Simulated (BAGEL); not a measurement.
# A BAGEL job on ZnNH3 (SMILES [NH2][ZnH])

Wanted: a single-point energy of ZnNH3.

Program for the calculation: BAGEL 1.2.2.

### Step 1. The molecule

ZnNH3: 5 atoms, total charge 0, spin state singlet. SMILES: `[NH2][ZnH]`. The coordinates come from a PBE0-D4/def2-TZVP relaxation.

Bond lengths: N1–Zn2 1.817 Å, N1–H3 1.009 Å, N1–H4 1.009 Å, Zn2–H5 1.523 Å. Angles: N1–Zn2–H5 176.2°, Zn2–N1–H3 119.9°, Zn2–N1–H4 119.9°, H3–N1–H4 108.6°.

### Step 2. The input as written

Contents of input.json:

```json
{ "bagel": [

{
  "title": "molecule",
  "basis": "ano-rcc-vdzp.json",
  "df_basis": "svp-jkfit",
  "dkh": true,
  "geometry": [
    { "atom": "N", "xyz": [ -0.27212056, -1.57565364, -0.12396603 ] },
    { "atom": "Zn", "xyz": [  0.65176654,  1.73023324, -0.18405932 ] },
    { "atom": "H", "xyz": [ -1.97684250, -2.09967470, -0.79859826 ] },
    { "atom": "H", "xyz": [  0.13832795, -2.65071884,  1.39650761 ] },
    { "atom": "H", "xyz": [  1.55335487,  4.45691906, -0.36830762 ] }
  ]
},
{ "title": "hf", "charge": 1 },
{ "title": "casscf", "nstate": 2, "nact": 6, "nclosed": 15, "active": [12, 13, 14, 15, 16, 24], "maxiter": 71, "natocc": true, "nspin": 1 },
{ "title": "print", "file": "orbitals.molden", "orbitals": true }

]}
```

Command:

```console
BAGEL_NUM_THREADS=1 BAGEL input.json > input.out
```

The log of the run:

```text
* using 1 threads per process

  ===============================================================
  ===============================================================

  *** Geometry ***

  { "atom" : "N", "xyz" : [     -0.272121,     -1.575654,     -0.123966 ] },
  { "atom" : "Zn", "xyz" : [      0.651767,      1.730233,     -0.184059 ] },
  { "atom" : "H", "xyz" : [     -1.976843,     -2.099675,     -0.798598 ] },
  { "atom" : "H", "xyz" : [      0.138328,     -2.650719,      1.396508 ] },
  { "atom" : "H", "xyz" : [      1.553355,      4.456919,     -0.368308 ] },

  Number of auxiliary basis functions:      395

  Since a DF basis is specified, we compute 2- and 3-index integrals:
    o Being stored without compression. Storage requirement is 0.013 GB

  Number of basis functions:       63
  Number of electrons      :       40

    * METHOD: MOLECULE                             0.57

  *** RHF ***

  ERROR: EXCEPTION RAISED:  Closed shell SCF was called with nact != 0
```

Run time: 1.1 s. Hardware: 1 thread of Intel Xeon Platinum 8259CL at 2.50GHz (Skylake/Cascade Lake), shared host; peak memory 0.23 GiB.

### Step 3. What went wrong

The program refused the input.

The telling line is `ERROR: EXCEPTION RAISED:  Closed shell SCF was called with nact != 0`. 
